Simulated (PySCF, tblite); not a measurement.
# C6H15BN2O: geometry, infrared bands and NMR shifts

What infrared bands and NMR shifts should C6H15BN2O (`CCO[B@H-]([NH3+])N1CC=CC1`) show?

Programs: tblite 0.8.0 and PySCF 2.14.0, with density-fitted response routines of our own. Each step states its level of theory. These are calculated values for one molecule in the gas phase, unless marked as measured. Atoms are numbered from 0 throughout.

### Step 1. The starting structure

25 atoms, charge 0, multiplicity 1; geometry from: force field or distance geometry start.

Bonds of the start (Å): C0–C1 1.52, C1–O2 1.40, O2–B3 1.49, B3–N4 1.55, B3–N5 1.56, N5–C6 1.47, C6–C7 1.48, C7–C8 1.31, C8–C9 1.47, C9–N5 1.48, C0–H10 1.10, C0–H11 1.11, C0–H12 1.09, C1–H13 1.11, C1–H14 1.12, B3–H15 1.22, N4–H16 1.04, N4–H17 1.04, N4–H18 1.05, C6–H19 1.10, C6–H20 1.12, C7–H21 1.09, C8–H22 1.09, C9–H23 1.11, C9–H24 1.11.

### Step 2. Relaxing the molecule with GFN2-xTB

Job settings and geometry (Å):

```
{"job": {"kind": "relax", "xc": "GFN2-xTB", "basis": "xTB"}, "charge": 0, "multiplicity": 1}
C      3.435600     1.255800    -0.049000
C      2.258900     0.531100     0.593200
O      1.368600     0.112100    -0.395800
B      0.234400    -0.670200     0.178200
N      0.518100    -2.177700    -0.023500
N     -1.093100    -0.285300    -0.538300
C     -2.287000    -0.929900     0.025200
C     -3.324800     0.125100     0.071500
C     -2.807400     1.289900    -0.226000
C     -1.364100     1.164100    -0.493700
H      4.142100     1.589700     0.729200
H      3.051500     2.145300    -0.597600
H      3.946600     0.584900    -0.747000
H      1.774700     1.227100     1.312400
H      2.671100    -0.338900     1.162300
H      0.103100    -0.475600     1.375700
H      1.477600    -2.404000     0.321100
H     -0.177200    -2.759400     0.492600
H      0.461800    -2.399600    -1.043700
H     -2.606800    -1.760800    -0.627800
H     -2.138000    -1.308900     1.068100
H     -4.369500    -0.034000     0.344600
H     -3.362300     2.232700    -0.211700
H     -0.808700     1.688200     0.307300
H     -1.116000     1.622200    -1.479300
```

Command:

```console
OMP_NUM_THREADS=1 python probes_run.py task.json out
```

This one command runs all jobs of the session in turn.

Output:

```text
step      E/eV     max force
  0    -860.63998    2.595
  1    -860.86354    1.439
  2    -860.93497    1.021
  3    -860.96773    0.373
  4    -860.98570    0.268
  5    -861.00124    0.259
  6    -861.01106    0.268
  7    -861.02245    0.207
  8    -861.03015    0.211
  9    -861.03796    0.203
 10    -861.04712    0.244
 11    -861.05960    0.313
 12    -861.07399    0.297
 13    -861.08847    0.282
 14    -861.10162    0.298
 15    -861.11282    0.229
 16    -861.12276    0.224
 17    -861.13399    0.263
 18    -861.14758    0.315
 19    -861.16205    0.306
 20    -861.17489    0.212
 21    -861.18521    0.216
 22    -861.19519    0.205
 23    -861.20386    0.282
 24    -861.20853    0.411
 25    -861.21977    0.282
 26    -861.23173    0.239
 27    -861.24894    0.346
 28    -861.27032    0.429
 29    -861.28880    0.615
 30    -861.30810    0.487
 31    -861.32770    0.267
 32    -861.34706    0.196
 33    -861.36229    0.203
 34    -861.37940    0.214
 35    -861.39015    0.273
 36    -861.40140    0.253
 37    -861.41801    0.252
 38    -861.43700    0.224
 39    -861.44978    0.340
 40    -861.46129    0.186
 41    -861.47174    0.183
 42    -861.48169    0.189
 43    -861.49167    0.188
 44    -861.50195    0.197
 45    -861.51355    0.206
 46    -861.52441    0.292
 47    -861.53450    0.219
 48    -861.54395    0.211
 49    -861.55406    0.210
 50    -861.56305    0.184
 51    -861.57114    0.178
 52    -861.57830    0.166
 53    -861.58529    0.162
 54    -861.59173    0.194
 55    -861.59790    0.181
 56    -861.60439    0.176
 57    -861.61302    0.198
 58    -861.62370    0.209
 59    -861.63267    0.205
 60    -861.63852    0.151
 61    -861.64334    0.119
 62    -861.64680    0.132
 63    -861.65003    0.146
 64    -861.65240    0.156
 65    -861.65575    0.126
 66    -861.66150    0.136
 67    -861.66481    0.125
 68    -861.66934    0.146
 69    -861.67390    0.148
 70    -861.67785    0.191
 71    -861.68204    0.248
 72    -861.68544    0.143
 73    -861.68894    0.104
 74    -861.69102    0.109
 75    -861.69493    0.151
 76    -861.69827    0.132
 77    -861.70137    0.112
 78    -861.70344    0.119
 79    -861.70496    0.106
 80    -861.70631    0.086
 81    -861.70759    0.109
 82    -861.70906    0.079
 83    -861.71056    0.064
 84    -861.71175    0.084
 85    -861.71323    0.095
 86    -861.71511    0.087
 87    -861.71703    0.106
 88    -861.71878    0.115
 89    -861.72055    0.111
 90    -861.72235    0.162
 91    -861.72490    0.117
 92    -861.72802    0.092
 93    -861.73055    0.128
 94    -861.73322    0.128
 95    -861.73562    0.226
 96    -861.73796    0.263
 97    -861.74075    0.175
 98    -861.74345    0.157
 99    -861.74530    0.152
100    -861.74663    0.122
101    -861.74758    0.069
102    -861.74880    0.100
103    -861.75042    0.064
104    -861.75217    0.082
105    -861.75386    0.071
106    -861.75550    0.096
107    -861.75786    0.105
108    -861.75977    0.175
109    -861.76227    0.089
110    -861.76400    0.108
111    -861.76624    0.071
112    -861.76800    0.086
113    -861.77211    0.116
114    -861.77482    0.130
115    -861.77576    0.256
116    -861.77749    0.210
117    -861.77939    0.120
118    -861.78052    0.067
119    -861.78245    0.070
120    -861.78315    0.079
121    -861.78412    0.081
122    -861.78492    0.066
123    -861.78581    0.066
124    -861.78676    0.064
125    -861.78767    0.085
126    -861.78833    0.063
127    -861.78894    0.054
128    -861.78968    0.052
129    -861.79052    0.060
130    -861.79154    0.058
131    -861.79239    0.061
132    -861.79310    0.069
133    -861.79377    0.063
134    -861.79446    0.057
135    -861.79511    0.046
136    -861.79569    0.058
137    -861.79625    0.060
138    -861.79692    0.060
139    -861.79789    0.064
140    -861.79910    0.088
141    -861.80052    0.102
142    -861.80204    0.079
143    -861.80360    0.087
144    -861.80522    0.080
145    -861.80671    0.164
146    -861.80866    0.115
147    -861.81087    0.085
148    -861.81359    0.097
149    -861.81453    0.089
150    -861.81553    0.056
151    -861.81604    0.048
152    -861.81646    0.036
153    -861.81694    0.043
154    -861.81752    0.048
155    -861.81790    0.041
156    -861.81821    0.039
157    -861.81847    0.042
158    -861.81868    0.031
159    -861.81882    0.022
160    -861.81893    0.019
161    -861.81902    0.018
162    -861.81912    0.022
163    -861.81922    0.026
164    -861.81935    0.030
165    -861.81953    0.036
166    -861.81978    0.035
167    -861.82016    0.036
168    -861.82069    0.042
169    -861.82144    0.059
170    -861.82239    0.093
171    -861.82360    0.118
172    -861.82501    0.115
173    -861.82651    0.079
174    -861.82768    0.071
175    -861.82866    0.055
176    -861.82944    0.059
177    -861.83036    0.076
178    -861.83126    0.082
179    -861.83228    0.070
180    -861.83316    0.070
181    -861.83395    0.051
182    -861.83443    0.083
183    -861.83505    0.054
184    -861.83572    0.044
185    -861.83671    0.058
186    -861.83747    0.086
187    -861.83779    0.102
188    -861.83873    0.052
189    -861.83925    0.043
190    -861.83994    0.056
191    -861.84054    0.061
192    -861.84136    0.077
193    -861.84222    0.085
194    -861.84316    0.077
195    -861.84396    0.076
196    -861.84326    0.257
197    -861.84525    0.049
198    -861.84560    0.040
199    -861.84599    0.030
200    -861.84630    0.036
201    -861.84654    0.037
202    -861.84679    0.036
203    -861.84702    0.032
204    -861.84728    0.040
205    -861.84762    0.040
206    -861.84807    0.047
207    -861.84858    0.050
208    -861.84915    0.052
209    -861.84977    0.056
210    -861.85041    0.053
211    -861.85094    0.043
212    -861.85131    0.041
213    -861.85163    0.050
214    -861.85194    0.056
215    -861.85219    0.053
216    -861.85240    0.057
217    -861.85261    0.058
218    -861.85283    0.051
219    -861.85305    0.041
220    -861.85325    0.037
221    -861.85347    0.040
222    -861.85375    0.039
223    -861.85408    0.046
224    -861.85442    0.034
225    -861.85471    0.030
226    -861.85498    0.029
227    -861.85521    0.029
228    -861.85535    0.060
229    -861.85552    0.028
230    -861.85564    0.021
231    -861.85575    0.023
232    -861.85583    0.019
233    -861.85593    0.013
234    -861.85599    0.014
235    -861.85603    0.014
236    -861.85608    0.013
237    -861.85614    0.014
238    -861.85619    0.014
239    -861.85625    0.016
240    -861.85632    0.021
241    -861.85644    0.025
242    -861.85661    0.034
243    -861.85688    0.045
244    -861.85712    0.076
245    -861.85759    0.050
246    -861.85799    0.034
247    -861.85850    0.055
248    -861.85868    0.053
249    -861.85903    0.073
250    -861.85956    0.060
251    -861.85995    0.085
252    -861.86075    0.087
253    -861.86141    0.073
254    -861.86200    0.080
255    -861.86289    0.097
256    -861.86301    0.236
257    -861.86433    0.130
258    -861.86494    0.036
259    -861.86539    0.035
260    -861.86603    0.073
261    -861.86626    0.040
262    -861.86655    0.037
263    -861.86667    0.033
264    -861.86678    0.034
265    -861.86687    0.039
266    -861.86699    0.034
267    -861.86708    0.034
268    -861.86717    0.020
269    -861.86723    0.028
270    -861.86729    0.018
271    -861.86738    0.020
272    -861.86753    0.020
273    -861.86767    0.025
274    -861.86781    0.026
275    -861.86791    0.028
276    -861.86804    0.020
277    -861.86816    0.042
278    -861.86833    0.023
279    -861.86854    0.029
280    -861.86872    0.026
281    -861.86886    0.026
282    -861.86897    0.017
283    -861.86903    0.019
284    -861.86904    0.037
285    -861.86911    0.020
286    -861.86914    0.024
287    -861.86918    0.015
288    -861.86920    0.007
```

The steps of the relaxation: (not every step is listed)

| step | energy from step 0 (eV) | largest force (eV/Å) |
| --- | --- | --- |
| 0 | 0.0000 | 2.5950 |
| 1 | -0.2236 | 1.4388 |
| 2 | -0.2950 | 1.0215 |
| 3 | -0.3277 | 0.3727 |
| 4 | -0.3457 | 0.2678 |
| 5 | -0.3613 | 0.2591 |
| 6 | -0.3711 | 0.2679 |
| 7 | -0.3825 | 0.2073 |
| 8 | -0.3902 | 0.2111 |
| 35 | -0.7502 | 0.2733 |
| 62 | -1.0068 | 0.1325 |
| 89 | -1.0806 | 0.1115 |
| 116 | -1.1375 | 0.2103 |
| 143 | -1.1636 | 0.0871 |
| 170 | -1.1824 | 0.0926 |
| 197 | -1.2053 | 0.0488 |
| 224 | -1.2144 | 0.0340 |
| 251 | -1.2200 | 0.0855 |
| 278 | -1.2283 | 0.0227 |
| 283 | -1.2290 | 0.0194 |
| 284 | -1.2291 | 0.0372 |
| 285 | -1.2291 | 0.0201 |
| 286 | -1.2292 | 0.0242 |
| 287 | -1.2292 | 0.0146 |
| 288 | -1.2292 | 0.0067 |

Distances of close pairs at the start and the end, largest changes first:

| bond | before (Å) | after (Å) | change (Å) |
| --- | --- | --- | --- |
| B3–N4 | 1.547 | 3.186 | +1.639 |
| B3–N5 | 1.557 | 1.396 | -0.160 |
| O2–B3 | 1.493 | 1.360 | -0.132 |
| B3–H15 | 1.220 | 1.182 | -0.038 |
| N4–H18 | 1.046 | 1.014 | -0.032 |
| N4–H16 | 1.044 | 1.013 | -0.031 |
| N4–H17 | 1.043 | 1.013 | -0.030 |
| C0–H11 | 1.113 | 1.087 | -0.026 |

The next job starts from the end point, and lists it.

### Step 3. Vibrational analysis with GFN2-xTB

Job settings and geometry (Å):

```
{"job": {"kind": "ir", "xc": "GFN2-xTB", "basis": "xTB"}, "charge": 0, "multiplicity": 1}
C      3.406613     0.420666     0.097292
C      2.403528     0.834274     1.171397
O      1.095005     0.845891     0.659440
B      0.133786    -0.026225     1.066826
N      0.740813    -1.777366    -1.525210
N     -1.127674     0.087816     0.478933
C     -2.285659    -0.739706     0.780037
C     -3.354812    -0.207819    -0.123167
C     -2.903478     0.803553    -0.842718
C     -1.470893     1.088420    -0.522763
H      4.416299     0.475068     0.495296
H      3.327709     1.084799    -0.760018
H      3.210759    -0.596969    -0.232390
H      2.629453     1.852029     1.516140
H      2.475707     0.154073     2.030500
H      0.330934    -0.856148     1.884785
H      0.764029    -2.243938    -0.625805
H      1.030471    -0.820099    -1.361908
H     -0.229757    -1.745902    -1.815707
H     -2.080885    -1.801340     0.583062
H     -2.575320    -0.654662     1.836390
H     -4.342114    -0.632272    -0.137109
H     -3.444885     1.379221    -1.571335
H     -1.333075     2.102564    -0.126046
H     -0.827490     0.998214    -1.407904
```

Output:

```text
mode    cm-1     km/mol
  1      23.5      0.28
  2      34.4      0.27
  3      41.7      1.62
  4      61.2      3.13
  5      82.0     15.14
  6      98.5      1.89
  7     111.2     23.89
  8     116.9     28.87
  9     120.7     27.63
 10     174.5     23.93
 11     184.8      8.75
 12     223.2      5.36
 13     315.8     15.92
 14     326.1      5.25
 15     346.3      1.69
 16     368.2      0.31
 17     452.6      2.10
 18     672.8      2.29
 19     720.5     13.36
 20     769.6      1.90
 21     789.6    105.16
 22     828.7      5.97
 23     866.7      0.00
 24     874.9      4.53
 25     908.8     13.75
 26     982.1      0.05
 27     987.3      5.45
 28     995.3      6.05
 29    1029.7     16.34
 30    1043.4      1.07
 31    1072.0      2.59
 32    1096.0     11.46
 33    1101.3      0.87
 34    1130.7      0.28
 35    1148.8      0.74
 36    1154.2     38.50
 37    1194.9     64.68
 38    1203.6    144.18
 39    1214.9    316.06
 40    1259.6      7.60
 41    1270.6     11.22
 42    1295.7     74.43
 43    1306.2     15.43
 44    1342.1     22.45
 45    1399.6     32.32
 46    1422.7    499.79
 47    1478.5      1.05
 48    1479.5      1.04
 49    1481.6      0.09
 50    1483.8      3.45
 51    1497.2      4.03
 52    1603.3     17.97
 53    1604.0     40.32
 54    1701.4      1.62
 55    2513.9    186.33
 56    2844.9     54.22
 57    2859.4     36.76
 58    2882.8     49.03
 59    2893.3     91.00
 60    2903.3     67.66
 61    2906.8     47.19
 62    3040.9     27.91
 63    3043.4     15.48
 64    3044.6     41.99
 65    3126.9     14.35
 66    3142.9     53.38
 67    3422.8      1.40
 68    3466.8      5.57
 69    3469.7      1.24
```

The strongest bands and the atoms that carry them (share of the mass-weighted mode):

| cm⁻¹ | km/mol | atoms |
| --- | --- | --- |
| 790 | 105.2 | H15 66 %, B3 29 % |
| 1204 | 144.2 | H17 14 %, N5 14 %, H16 14 %, H18 14 % |
| 1215 | 316.1 | O2 16 %, H17 13 %, H16 12 %, H18 11 % |
| 1296 | 74.4 | C9 22 %, H24 16 %, H23 16 % |
| 1423 | 499.8 | N5 47 %, B3 40 % |
| 2514 | 186.3 | H15 93 % |
| 2893 | 91.0 | H20 51 %, H19 44 % |
| 2903 | 67.7 | H13 65 %, H14 31 % |

The optimised geometry no longer has the bonds of the starting formula, so what follows describes that rearranged structure.

### Step 4. Nuclear shieldings: PBE0/pcSseg-1

Same as in step 3 but for these lines:

```diff
@@ -1,2 +1,2 @@
-{"job": {"kind": "ir", "xc": "GFN2-xTB", "basis": "xTB"}, "charge": 0, "multiplicity": 1}
+{"job": {"kind": "nmr", "xc": "PBE0", "basis": "pcSseg-1"}, "charge": 0, "multiplicity": 1}
 C      3.406613     0.420666     0.097292
```

Level: GIAO PBE0/pcSseg-1 NMR shielding, non-relativistic, gas phase.

Output:

```text
coarse grid: 20112 points
cycle   1  E = -446.5338686461  dE =  1.201e+00  |g| = 7.358e-01  |ddm| = 4.235e+00
cycle   2  E = -446.4438833898  dE =  8.999e-02  |g| = 1.025e+00  |ddm| = 1.527e+00
cycle   3  E = -446.6449366141  dE = -2.011e-01  |g| = 1.363e-01  |ddm| = 9.786e-01
cycle   4  E = -446.6480652893  dE = -3.129e-03  |g| = 5.004e-02  |ddm| = 1.225e-01
cycle   5  E = -446.6485362454  dE = -4.710e-04  |g| = 1.431e-02  |ddm| = 4.238e-02
cycle   6  E = -446.6485761507  dE = -3.991e-05  |g| = 4.507e-03  |ddm| = 1.232e-02
cycle   7  E = -446.6485802907  dE = -4.140e-06  |g| = 1.026e-03  |ddm| = 3.641e-03
final grid: 192232 points
cycle   8  E = -446.7128668704  dE = -6.108e-05  |g| = 1.301e-02  |ddm| = 4.056e-02
cycle   9  E = -446.7128375723  dE =  2.930e-05  |g| = 1.810e-02  |ddm| = 2.068e-02
cycle  10  E = -446.7129025201  dE = -6.495e-05  |g| = 2.075e-03  |ddm| = 1.252e-02
cycle  11  E = -446.7129033916  dE = -8.715e-07  |g| = 3.330e-04  |ddm| = 1.792e-03
cycle  12  E = -446.7129034114  dE = -1.979e-08  |g| = 1.108e-04  |ddm| = 3.339e-04
cycle  13  E = -446.7129034141  dE = -2.680e-09  |g| = 3.656e-05  |ddm| = 1.383e-04
cycle  14  E = -446.7129034143  dE = -2.707e-10  |g| = 9.962e-06  |ddm| = 3.310e-05
converged SCF energy = -446.7129034143

GIAO shielding tensors (ppm)
atom      isotropic    diamagn.    paramagn.     s11        s22        s33       span
  0 C      165.644     248.756     -83.112    147.660    164.802    184.470     36.810
  1 C      117.647     241.287    -123.640     86.763     98.815    167.362     80.600
  2 O      190.827     405.200    -214.373     57.804    196.718    317.959    260.155
  3 B       74.294     202.951    -128.657     50.105     81.284     91.493     41.388
  4 N      251.377     319.839     -68.462    222.062    262.607    269.460     47.398
  5 N      165.776     331.386    -165.610     83.732    164.520    249.077    165.346
  6 C      126.930     242.529    -115.599     98.090    125.591    157.108     59.017
  7 C       52.411     259.111    -206.700    -54.788     70.645    141.375    196.163
  8 C       51.542     258.712    -207.169    -56.353     68.525    142.453    198.806
  9 C      128.093     244.981    -116.887    103.829    126.189    154.262     50.433
 10 H       30.745      26.617       4.127     26.842     27.432     37.961     11.119
 11 H       30.183      30.360      -0.178     27.115     28.430     35.004      7.889
 12 H       30.457      31.292      -0.835     26.413     30.136     34.821      8.408
 13 H       27.363      28.822      -1.459     22.244     27.078     32.766     10.522
 14 H       27.616      30.203      -2.587     23.297     27.932     31.620      8.323
 15 H       27.323      35.906      -8.582     25.149     28.057     28.765      3.616
 16 H       31.963      35.193      -3.229     27.254     28.877     39.759     12.505
 17 H       31.471      37.687      -6.216     25.691     27.211     41.512     15.821
 18 H       31.664      35.009      -3.345     25.211     28.911     40.871     15.660
 19 H       27.325      31.321      -3.996     22.644     27.124     32.208      9.564
 20 H       27.185      29.104      -1.919     22.419     26.087     33.047     10.629
 21 H       25.830      29.867      -4.037     24.541     25.029     27.919      3.378
 22 H       25.736      30.523      -4.787     24.429     25.206     27.572      3.144
 23 H       27.333      31.587      -4.255     22.690     26.616     32.692     10.002
 24 H       27.557      34.191      -6.634     23.173     28.132     31.365      8.192
```

Wall time 2.6 min (1 thread of Intel Xeon at 2.50GHz, shared host); peak memory 1.2 GiB.

Shifts follow as δ = σ(reference) − σ, with reference shieldings (ppm) from runs at the same level and on the same kind of geometry: 1H TMS 31.72, 13C TMS 186.9, 15N NH3 267.7, 17O H2O 336.1, 11B BF3·OEt2 100.1. The references are single molecules in the gas phase, so shifts against H2O, NH3, PH3, H3PO4 or CFCl3 are not on the usual liquid scales and can be off by tens of ppm. Each atom is listed at this fixed geometry, with no averaging over motion; a spectrum would average atoms that exchange fast.

| atoms | σ (ppm) | δ (ppm) |
| --- | --- | --- |
| C8 | 51.5 | 135.4 |
| C7 | 52.4 | 134.5 |
| C1 | 117.6 | 69.3 |
| C6 | 126.9 | 60.0 |
| C9 | 128.1 | 58.8 |
| C0 | 165.6 | 21.3 |
| H22 | 25.74 | 5.98 |
| H21 | 25.83 | 5.89 |
| H20 | 27.18 | 4.53 |
| H15 | 27.32 | 4.39 |
| H19 | 27.33 | 4.39 |
| H23 | 27.33 | 4.38 |
| H13 | 27.36 | 4.35 |
| H24 | 27.56 | 4.16 |
| H14 | 27.62 | 4.10 |
| H11 | 30.18 | 1.53 |
| H12 | 30.46 | 1.26 |
| H10 | 30.74 | 0.97 |
| H17 | 31.47 | 0.25 |
| H18 | 31.66 | 0.05 |
| H16 | 31.96 | -0.25 |
| O2 | 190.8 | 145.3 |
| B3 | 74.3 | 25.8 |
| N5 | 165.8 | 102.0 |
| N4 | 251.4 | 16.4 |

Charges from the same density, by scheme (e):

| atoms | Mulliken | IAO | Hirshfeld | ESP fit |
| --- | --- | --- | --- | --- |
| C0 | -0.31 | -0.43 | -0.12 | -0.50 |
| C1 | 0.03 | -0.03 | 0.02 | 0.36 |
| O2 | -0.52 | -0.41 | -0.17 | -0.48 |
| B3 | 0.39 | 0.21 | 0.15 | 0.23 |
| N4 | -0.49 | -0.73 | -0.32 | -1.16 |
| N5 | -0.70 | -0.26 | -0.12 | -0.16 |
| C6 | 0.11 | -0.15 | -0.02 | 0.08 |
| C7 | -0.18 | -0.16 | -0.05 | -0.22 |
| C8 | -0.16 | -0.16 | -0.05 | -0.33 |
| C9 | 0.09 | -0.15 | -0.02 | 0.17 |

Mayer bond orders: C0–C1 1.06, C1–O2 0.89, O2–B3 1.12, B3–N4 0.08, B3–N5 1.20, N5–C6 0.94, C6–C7 1.04, C7–C8 1.88, C8–C9 1.04, C9–N5 0.93.

Ring of atoms N5, C6, C7, C8, C9: NICS(0) -3.5, NICS(1) -2.4, NICS(1)zz -3.7 ppm (means of both faces).

### Step 5. Results

```
                                   quantity                                                                                            value
  strongest single infrared mode (GFN2-xTB)                                                                            1423 cm⁻¹, 500 km/mol
               zero-point energy (GFN2-xTB)                                                                                   131.6 kcal/mol
     13C shifts against TMS (PBE0/pcSseg-1)                                                         135.4, 134.5, 69.3, 60.0, 58.8, 21.3 ppm
      1H shifts against TMS (PBE0/pcSseg-1)  5.98, 5.89, 4.53, 4.39, 4.39, 4.38, 4.35, 4.16, 4.10, 1.53, 1.26, 0.97, 0.25, 0.05 ppm and more
     17O shifts against H2O (PBE0/pcSseg-1)                                                                                        145.3 ppm
11B shifts against BF3·OEt2 (PBE0/pcSseg-1)                                                                                         25.8 ppm
     15N shifts against NH3 (PBE0/pcSseg-1)                                                                                  102.0, 16.4 ppm
```

Over 288 steps the energy fell by 1.229 eV; of the close pairs, B3–N4 changed most, 1.547 to 3.186 Å. All 69 modes are real, so the xTB geometry is a minimum. The strongest single mode, at 1423 cm⁻¹, moves mainly N5 and B3. Unscaled tight-binding wavenumbers are off by several per cent, some by more. Its intensities can rank the bands wrongly. The structure rearranged or came apart on optimisation; the results belong to the end geometry, not to the formula as drawn. Shifts at one fixed geometry are not the observed spectrum, which averages over the motion. At PBE0/pcSseg-1: The widest tensor belongs to O2: span 260 ppm, with a paramagnetic part of -214 ppm.
